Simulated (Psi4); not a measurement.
# MoF6 (molybdenum hexafluoride), step by step

We compute a series of 13 runs (B3LYP-D3(BJ)/def2-TZVP, UB3LYP-D3(BJ)/def2-TZVP) of F6Mo. 

Program for the calculation: Psi4 1.11.

## (1) The molecule

The species is MoF6 (7 atoms), meant as a singlet with charge 0. As SMILES, `[F][Mo]([F])([F])([F])([F])[F]`. The shape is that of a PBE0-D4/def2-TZVP optimisation.

Bond lengths: F1–Mo2 1.817 Å, Mo2–F3 1.817 Å, Mo2–F4 1.817 Å, Mo2–F5 1.817 Å, Mo2–F6 1.817 Å, Mo2–F7 1.817 Å. Some angles: F1–Mo2–F3 90.0°, F1–Mo2–F4 90.0°, F1–Mo2–F5 90.0°, F1–Mo2–F6 90.0°, F1–Mo2–F7 180.0°, F3–Mo2–F4 90.0°, F3–Mo2–F5 180.0°, F3–Mo2–F6 90.0°, F3–Mo2–F7 90.0°, F4–Mo2–F5 90.0°.

## (2) A single-point energy at B3LYP-D3(BJ)/def2-TZVP (density fitting, core potential) (run 1)

Contents of run.py:

```python
import psi4

psi4.set_memory('1600 MB')
psi4.set_num_threads(1)
psi4.set_output_file('f6mo.out', False)

molecule = psi4.geometry("""
0 1
F     -0.925160    -0.042080     1.563080
Mo     0.000010    -0.000010    -0.000020
F      1.418590    -0.786180     0.818850
F     -0.657190    -1.637440    -0.433480
F     -1.418950     0.786070    -0.818310
F      0.657480     1.637440     0.432970
F      0.925220     0.042200    -1.563080
symmetry c1
""")

energy_value = psi4.energy('b3lyp-d3bj/def2-TZVP')
print(f'total energy {energy_value:.8f} hartree = {energy_value * 27.211386:.5f} eV')
```

Launch:

```bash
$ python run.py
```

f6mo.out (excerpt; [...] marks lines left out):

```text
[...]
    !!!  WARNING: ECP capability is in beta. Please check occupations closely.  !!!
[...]
  Running in c1 symmetry.
[...]
  Nuclear repulsion =  455.764964202258398
[...]
  Multiplicity = 1
[...]
  Nalpha       = 34
  Nbeta        = 34
[...]
    Number of basis functions: 226
[...]
   @DF-RKS iter   1:  -666.84679079902412   -1.91740e-01   7.12310e-03 DIIS/ADIIS
[...]
   @DF-RKS iter  11:  -667.78229471995667   -1.86075e-08   2.70465e-07 DIIS
[...]
    Orbital Energies [Eh]
    ---------------------
    Doubly Occupied:
       1A    -24.746943     2A    -24.746929     3A    -24.746903
       4A    -24.746895     5A    -24.746888     6A    -24.746884
       7A     -2.850315     8A     -1.849435     9A     -1.849432
      10A     -1.849430    11A     -1.247100    12A     -1.246519
      13A     -1.246500    14A     -1.209681    15A     -1.209659
      16A     -1.209654    17A     -0.610511    18A     -0.610493
      19A     -0.581222    20A     -0.581218    21A     -0.581215
      22A     -0.549100    23A     -0.506558    24A     -0.506555
      25A     -0.506553    26A     -0.483214    27A     -0.483207
      28A     -0.483195    29A     -0.483039    30A     -0.483033
      31A     -0.483029    32A     -0.459104    33A     -0.459094
      34A     -0.459085
[...]
  @DF-RKS Final Energy:  -667.78229471995667
   => Energetics <=
    Nuclear Repulsion Energy =            455.7649642022583976
    One-Electron Energy =               -1859.0458280318680409
    Two-Electron Energy =                 792.6591391094108303
    DFT Exchange-Correlation Energy =     -57.1510687083001514
    Empirical Dispersion Energy =          -0.0095012914576823
    VV10 Nonlocal Energy =                  0.0000000000000000
    Total Energy =                       -667.7822947199566670
[...]
 Multipole Moments:
 ------------------------------------------------------------------------------------
     Multipole            Electronic (a.u.)      Nuclear  (a.u.)        Total (a.u.)
 ------------------------------------------------------------------------------------
 L = 1.  Multiply by 2.5417464519 to convert [e a0] to [Debye]
 Dipole X            :          0.0004294           -0.0003840            0.0000454
 Dipole Y            :         -0.0004307            0.0003840           -0.0000466
 Dipole Z            :         -0.0009380            0.0008229           -0.0001151
 Magnitude           :                                                    0.0001322
[...]
```

On the terminal:

```text
total energy -667.78229472 hartree = -18171.28179 eV
```

Run time: 20 s. Hardware: 1 thread of Intel Xeon Platinum 8259CL at 2.50GHz (Skylake/Cascade Lake), shared host; peak memory 1.1 GiB.

## (3) The distorted shape: a single-point energy at B3LYP-D3(BJ)/def2-TZVP (density fitting, core potential) (run 2)

Contents of job.in:

```
memory 1600 MB

molecule molecule1 {
  F     -0.786366    -0.035748     1.328600
  Mo     0.138804     0.006322    -0.234500
  F      1.557384    -0.779848     0.584370
  F     -0.518396    -1.631108    -0.667960
  F     -1.280156     0.792402    -1.052790
  F      0.796274     1.643772     0.198490
  F      0.925220     0.042200    -1.563080
  symmetry c1
}

set {
  basis def2-TZVP
}

result, w = energy("b3lyp-d3(bj)", return_wfn=True)
```

Launch:

```bash
$ psi4 job.in job.out -n 1
```

job.out (excerpt; [...] marks lines left out):

```text
[...]
  Running in c1 symmetry.
[...]
  Nuclear repulsion =  468.373290247947409
[...]
  Multiplicity = 1
[...]
  Nalpha       = 34
  Nbeta        = 34
[...]
    Number of basis functions: 226
[...]
   @DF-RKS iter   1:  -666.86787922454380    8.14842e-03   6.94689e-03 ADIIS/DIIS
[...]
   @DF-RKS iter  10:  -667.70310740068737   -2.25950e-08   9.90194e-07 DIIS
[...]
    Orbital Energies [Eh]
    ---------------------
    Doubly Occupied:
       1A    -24.833165     2A    -24.729361     3A    -24.729354
       4A    -24.729353     5A    -24.729330     6A    -24.713819
       7A     -2.842236     8A     -1.889753     9A     -1.835948
      10A     -1.835948    11A     -1.320356    12A     -1.233651
      13A     -1.232954    14A     -1.195984    15A     -1.195976
      16A     -1.191760    17A     -0.672360    18A     -0.661033
      19A     -0.661027    20A     -0.597237    21A     -0.569150
      22A     -0.542126    23A     -0.510511    24A     -0.510487
      25A     -0.491738    26A     -0.483312    27A     -0.483306
      28A     -0.475318    29A     -0.471668    30A     -0.469738
      31A     -0.469738    32A     -0.445496    33A     -0.444921
      34A     -0.444897
[...]
  @DF-RKS Final Energy:  -667.70310740068737
   => Energetics <=
    Nuclear Repulsion Energy =            468.3732902479474092
    One-Electron Energy =               -1883.8413145723252455
    Two-Electron Energy =                 805.0669076455221784
    DFT Exchange-Correlation Energy =     -57.2923845979786250
    Empirical Dispersion Energy =          -0.0096061238529998
    VV10 Nonlocal Energy =                  0.0000000000000000
    Total Energy =                       -667.7031074006873723
[...]
 Multipole Moments:
 ------------------------------------------------------------------------------------
     Multipole            Electronic (a.u.)      Nuclear  (a.u.)        Total (a.u.)
 ------------------------------------------------------------------------------------
 L = 1.  Multiply by 2.5417464519 to convert [e a0] to [Debye]
 Dipole X            :          1.1601750           -0.7618369            0.3983381
 Dipole Y            :          0.0525019           -0.0343546            0.0181472
 Dipole Z            :         -1.9604154            1.2872291           -0.6731862
 Magnitude           :                                                    0.7824208
[...]
```

Wall time 20 s (1 thread of Intel Xeon Platinum 8259CL at 2.50GHz (Skylake/Cascade Lake), shared host); peak memory 1.1 GiB.

Runs 3 to 7 aren't shown in full; the table further down has their settings and results.

## (4) The distorted shape: the energy at B3LYP-D3(BJ)/def2-TZVP (density fitting, core potential) (run 8)

Contents of input.in:

```
memory 1600 MB

molecule {
  0 1
  F     -1.665311    -0.075847     2.813499
  Mo    -0.740141    -0.033777     1.250399
  F      0.678439    -0.819947     2.069269
  F     -1.397341    -1.671207     0.816939
  F     -2.159101     0.752303     0.432109
  F     -0.082671     1.603673     1.683389
  F      0.925220     0.042200    -1.563080
  units angstrom
  symmetry c1
}

set globals {
  basis     def2-TZVP
  reference rks
}

energy('b3lyp-d3(bj)')
print_variables()
```

Launch:

```bash
$ psi4 -i input.in -o input.out -n 1
```

input.out (excerpt; [...] marks lines left out):

```text
[...]
  Running in c1 symmetry.
[...]
  Nuclear repulsion =  415.185916339976131
[...]
  Multiplicity = 1
[...]
  Nalpha       = 34
  Nbeta        = 34
[...]
    Number of basis functions: 226
[...]
   @DF-RKS iter   1:  -666.42752763344117    4.05697e-02   7.43061e-03 DIIS/ADIIS
[...]
   @DF-RKS iter  33:  -667.60569259350598   -5.29933e-08   3.48908e-07 DIIS
[...]
    Orbital Energies [Eh]
    ---------------------
    Doubly Occupied:
       1A    -24.805576     2A    -24.790741     3A    -24.790735
       4A    -24.790731     5A    -24.790725     6A    -24.593880
       7A     -2.882661     8A     -1.883102     9A     -1.882990
      10A     -1.875313    11A     -1.285637    12A     -1.285410
      13A     -1.277014    14A     -1.248295    15A     -1.248289
      16A     -1.038999    17A     -0.647117    18A     -0.629192
      19A     -0.617796    20A     -0.604778    21A     -0.604767
      22A     -0.578431    23A     -0.538285    24A     -0.538271
      25A     -0.536643    26A     -0.520790    27A     -0.520785
      28A     -0.520271    29A     -0.512842    30A     -0.512819
      31A     -0.497350    32A     -0.327355    33A     -0.315270
      34A     -0.315162
[...]
  @DF-RKS Final Energy:  -667.60569259350598
   => Energetics <=
    Nuclear Repulsion Energy =            415.1859163399761314
    One-Electron Energy =               -1777.1314101306365956
    Two-Electron Energy =                 751.3564834459624535
    DFT Exchange-Correlation Energy =     -57.0079437445577994
    Empirical Dispersion Energy =          -0.0087385042500971
    VV10 Nonlocal Energy =                  0.0000000000000000
    Total Energy =                       -667.6056925935059780
[...]
 Multipole Moments:
 ------------------------------------------------------------------------------------
     Multipole            Electronic (a.u.)      Nuclear  (a.u.)        Total (a.u.)
 ------------------------------------------------------------------------------------
 L = 1.  Multiply by 2.5417464519 to convert [e a0] to [Debye]
 Dipole X            :         -5.1317054            4.0602388           -1.0714666
 Dipole Y            :         -0.2345461            0.1856368           -0.0489093
 Dipole Z            :          8.6691278           -6.8592366            1.8098912
 Magnitude           :                                                    2.1038391
[...]
```

It took 38 s on 1 thread of Intel Xeon Platinum 8259CL at 2.50GHz (Skylake/Cascade Lake), shared host; peak memory 1.1 GiB.

Runs 9 to 12 aren't shown in full; the table further down has their settings and results.

(Continued in part 2 of 2.)
